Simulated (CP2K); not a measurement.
# InPH4O (SMILES O[PH][InH2]) at PBE/TZV2P-MOLOPT-PBE-GTH (core potential)

What is the energy change on altering one bond length of InPH4O at PBE/TZV2P-MOLOPT-PBE-GTH (core potential)? 

The results are computed with CP2K 2026.2.

## Step 1: Starting point

The species is InPH4O (7 atoms), meant as a singlet with charge 0. SMILES: `O[PH][InH2]`. The coordinates come from a PBE0-D4/def2-TZVP relaxation. This is one conformer, not always the lowest.

Bond lengths: O1–P2 1.670 Å, P2–In3 2.503 Å, O1–H4 0.960 Å, P2–H5 1.430 Å, In3–H6 1.723 Å, In3–H7 1.728 Å. Angles: O1–P2–In3 100.9°, O1–P2–H5 100.1°, In3–P2–H5 92.3°, P2–O1–H4 109.0°, P2–In3–H6 120.5°, P2–In3–H7 117.4°, H6–In3–H7 122.0°.

## Step 2: The energy at PBE/TZV2P-MOLOPT-PBE-GTH (core potential)

run.inp

```
&FORCE_EVAL
 METHOD QS
 &DFT
  BASIS_SET_FILE_NAME BASIS_MOLOPT_UZH
  POTENTIAL_FILE_NAME POTENTIAL_UZH
  &QS
   METHOD GPW
   EPS_DEFAULT 1.0E-10
  &END QS
  &MGRID
   CUTOFF 400
   REL_CUTOFF 50
   NGRIDS 4
  &END MGRID
  &POISSON
   PERIODIC NONE
   POISSON_SOLVER MULTIPOLE
  &END POISSON
  &SCF
   SCF_GUESS ATOMIC
   EPS_SCF 1.0E-06
   MAX_SCF 100
   ADDED_MOS 3
   &DIAGONALIZATION
    ALGORITHM STANDARD
   &END DIAGONALIZATION
   &MIXING
    METHOD BROYDEN_MIXING
    ALPHA 0.3
    NBUFFER 8
   &END MIXING
  &END SCF
  &XC
   &XC_FUNCTIONAL PBE
   &END XC_FUNCTIONAL
  &END XC
  &PRINT
   &MOMENTS
    PERIODIC F
    REFERENCE COM
    MAX_MOMENT 1
   &END MOMENTS
   &MO ON
    ENERGIES T
    OCCUPATION_NUMBERS T
    NDIGITS 6
    &EACH
     QS_SCF 0
    &END EACH
    ADD_LAST NUMERIC
   &END MO
   &HIRSHFELD OFF
   &END HIRSHFELD
  &END PRINT
 &END DFT
 &SUBSYS
  &CELL
   ABC 12.5 10.3 9.5
   PERIODIC NONE
  &END CELL
  &COORD
   O     -1.844500     0.146900     0.079200
   P     -0.622800    -0.370000    -0.935500
   In     1.396900     0.365900     0.345900
   H     -2.634300     0.311800    -0.441900
   H     -0.483700    -1.722100    -0.492200
   H      1.278200     1.623200     1.518000
   H      2.910100    -0.355700    -0.073500
  &END COORD
  &TOPOLOGY
   &CENTER_COORDINATES
   &END CENTER_COORDINATES
  &END TOPOLOGY
  &KIND O
   BASIS_SET TZV2P-MOLOPT-PBE-GTH-q6
   POTENTIAL GTH-PBE-q6
  &END KIND
  &KIND P
   BASIS_SET TZV2P-MOLOPT-PBE-GTH-q5
   POTENTIAL GTH-PBE-q5
  &END KIND
  &KIND In
   BASIS_SET TZV2P-MOLOPT-PBE-GTH-q13
   POTENTIAL GTH-PBE-q13
  &END KIND
  &KIND H
   BASIS_SET TZV2P-MOLOPT-PBE-GTH-q1
   POTENTIAL GTH-PBE-q1
  &END KIND
 &END SUBSYS
&END FORCE_EVAL
&GLOBAL
 PROJECT run
 RUN_TYPE ENERGY
 PRINT_LEVEL MEDIUM
&END GLOBAL
```

Run with:

```bash
$ OMP_NUM_THREADS=1 cp2k.psmp -i run.inp -o run.out
```

The program printed:

```text
CP2K| version string:                                       CP2K version 2026.2
[...]
 GLOBAL| Method name                                                        CP2K
[...]
 GLOBAL| Run type                                                         ENERGY
[...]
 DFT| Spin restricted Kohn-Sham (RKS) calculation                            RKS
 DFT| Multiplicity                                                             1
[...]
 DFT| Charge                                                                   0
[...]
 FUNCTIONAL| PBE:
 QS| Method:                                                                 GPW
[...]
 QS| Density cutoff [a.u.]:                                                200.0
[...]
 QS| Relative density cutoff [a.u.]:                                        25.0
[...]
                             - Atoms:                                          7
[...]
                             - Spherical basis functions:                    155
[...]
 Number of electrons:                                                         28
[...]
     1 NoMix/Diag. 0.30E+00    1.4     1.28900125       -80.9719855608 -8.10E+01
[...]
    24 Broy./Diag. 0.30E+00    1.7     0.00000030       -81.2259583565 -1.14E-06
  *** SCF run converged in    24 steps ***
[...]
  Overlap energy of the core charge distribution:               0.00000012551638
  Self energy of the core charge distribution:               -153.52516884941420
  Core Hamiltonian energy:                                     45.48611809854575
  Hartree energy:                                              40.79110510629097
  Exchange-correlation energy:                                -13.97801283741114
  Total energy:                                               -81.22595835647225
[...]
                     Mulliken Population Analysis
 #  Atom  Element  Kind  Atomic population                           Net charge
       1     O        1          6.299424                             -0.299424
       2     P        2          5.048005                             -0.048005
       3     In       3         12.499475                              0.500525
       4     H        4          0.886299                              0.113701
       5     H        4          1.034622                             -0.034622
       6     H        4          1.112793                             -0.112793
       7     H        4          1.119381                             -0.119381
 # Total charge                             28.000000                  0.000000
[...]
  Dipole moment [Debye]
    X= -0.6569137E+00 Y=  0.1956735E-01 Z= -0.3524213E+00  Total=      0.7457341
 ENERGY| Total FORCE_EVAL ( QS ) energy [hartree]            -81.225958356472248
[...]
```

Run time: 41 s. Hardware: 1 thread of Arm Neoverse V2, shared host; peak memory 1.7 GiB.

## Step 3: The distorted shape, same level

run.inp

```
&FORCE_EVAL
  METHOD QS
  &DFT
    BASIS_SET_FILE_NAME BASIS_MOLOPT_UZH
    POTENTIAL_FILE_NAME POTENTIAL_UZH
    &QS
      METHOD GPW
      EPS_DEFAULT 1.0E-10
    &END QS
    &MGRID
      CUTOFF 400
      REL_CUTOFF 50
      NGRIDS 4
    &END MGRID
    ! isolated system
    &POISSON
      PERIODIC NONE
      POISSON_SOLVER MULTIPOLE
    &END POISSON
    &SCF
      SCF_GUESS ATOMIC
      EPS_SCF 1.0E-06
      MAX_SCF 150
      ADDED_MOS 5
      &DIAGONALIZATION
        ALGORITHM STANDARD
      &END DIAGONALIZATION
      &MIXING
        METHOD BROYDEN_MIXING
        ALPHA 0.3
        NBUFFER 8
      &END MIXING
    &END SCF
    ! functional
    &XC
      &XC_FUNCTIONAL PBE
      &END XC_FUNCTIONAL
    &END XC
    &PRINT
      &MOMENTS
        PERIODIC F
        REFERENCE COM
        MAX_MOMENT 1
      &END MOMENTS
      &MO ON
        ENERGIES T
        OCCUPATION_NUMBERS T
        NDIGITS 6
        &EACH
          QS_SCF 0
        &END EACH
        ADD_LAST NUMERIC
      &END MO
      &HIRSHFELD OFF
      &END HIRSHFELD
    &END PRINT
  &END DFT
  &SUBSYS
    &CELL
      ABC 12.7 10.3 9.5
      PERIODIC NONE
    &END CELL
    &COORD
      O     -1.725990     0.122157     0.157391
      P     -0.504290    -0.394743    -0.857309
      In     1.515410     0.341157     0.424091
      H     -2.634300     0.311800    -0.441900
      H     -0.365190    -1.746843    -0.414009
      H      1.396710     1.598457     1.596191
      H      3.028610    -0.380443     0.004691
    &END COORD
    &TOPOLOGY
      &CENTER_COORDINATES
      &END CENTER_COORDINATES
    &END TOPOLOGY
    &KIND O
      BASIS_SET TZV2P-MOLOPT-PBE-GTH-q6
      POTENTIAL GTH-PBE-q6
    &END KIND
    &KIND P
      BASIS_SET TZV2P-MOLOPT-PBE-GTH-q5
      POTENTIAL GTH-PBE-q5
    &END KIND
    &KIND In
      BASIS_SET TZV2P-MOLOPT-PBE-GTH-q13
      POTENTIAL GTH-PBE-q13
    &END KIND
    &KIND H
      BASIS_SET TZV2P-MOLOPT-PBE-GTH-q1
      POTENTIAL GTH-PBE-q1
    &END KIND
  &END SUBSYS
&END FORCE_EVAL
&GLOBAL
  PROJECT_NAME run
  RUN_TYPE ENERGY
  PRINT_LEVEL MEDIUM
&END GLOBAL
```

Run with:

```bash
$ OMP_NUM_THREADS=1 cp2k.psmp -i run.inp > run.out 2>&1
```

The program printed:

```text
CP2K| version string:                                       CP2K version 2026.2
[...]
 GLOBAL| Method name                                                        CP2K
[...]
 GLOBAL| Run type                                                         ENERGY
[...]
 DFT| Spin restricted Kohn-Sham (RKS) calculation                            RKS
 DFT| Multiplicity                                                             1
[...]
 DFT| Charge                                                                   0
[...]
 FUNCTIONAL| PBE:
 QS| Method:                                                                 GPW
[...]
 QS| Density cutoff [a.u.]:                                                200.0
[...]
 QS| Relative density cutoff [a.u.]:                                        25.0
[...]
                             - Atoms:                                          7
[...]
                             - Spherical basis functions:                    155
[...]
 Number of electrons:                                                         28
[...]
     1 NoMix/Diag. 0.30E+00    1.3     1.28458002       -80.9444465907 -8.09E+01
[...]
    23 Broy./Diag. 0.30E+00    1.7     0.00000087       -81.2146352866 -4.24E-07
  *** SCF run converged in    23 steps ***
[...]
  Overlap energy of the core charge distribution:               0.00000009427628
  Self energy of the core charge distribution:               -153.52516884941420
  Core Hamiltonian energy:                                     45.29437436475864
  Hartree energy:                                              40.93546447341676
  Exchange-correlation energy:                                -13.91930536959629
  Total energy:                                               -81.21463528655880
[...]
                     Mulliken Population Analysis
 #  Atom  Element  Kind  Atomic population                           Net charge
       1     O        1          6.406167                             -0.406167
       2     P        2          5.036486                             -0.036486
       3     In       3         12.506525                              0.493475
       4     H        4          0.782173                              0.217827
       5     H        4          1.036626                             -0.036626
       6     H        4          1.112972                             -0.112972
       7     H        4          1.119050                             -0.119050
 # Total charge                             28.000000                  0.000000
[...]
  Dipole moment [Debye]
    X= -0.8184738E+00 Y=  0.4940646E-01 Z= -0.4204736E+00  Total=      0.9214870
 ENERGY| Total FORCE_EVAL ( QS ) energy [hartree]            -81.214635286558803
[...]
```

It took 39 s on 1 thread of Arm Neoverse V2, shared host; peak memory 1.7 GiB.

## Step 4: What came out

At PBE/TZV2P-MOLOPT-PBE-GTH (core potential):

| quantity | value |
| --- | --- |
| first shape: total energy | -81.22596 Eh |
| first shape: dipole moment | 0.75 D |
| first shape: HOMO energy | -5.48 eV |
| first shape: LUMO energy | -2.49 eV |
| first shape: HOMO–LUMO gap | 2.99 eV |
| distorted shape: total energy | -81.21464 Eh |
| distorted shape: dipole moment | 0.92 D |
| distorted shape: HOMO energy | -5.43 eV |
| distorted shape: LUMO energy | -2.49 eV |
| distorted shape: HOMO–LUMO gap | 2.95 eV |
| energy change with the O1–H4 bond stretched from 0.960 to 1.105 Å | 0.308 eV |

What this shows: With the O1–H4 bond stretched from 0.960 to 1.105 Å the energy rises by 0.31 eV (7.1 kcal/mol). The first shape isn't relaxed at this level, so the change isn't measured from a minimum.
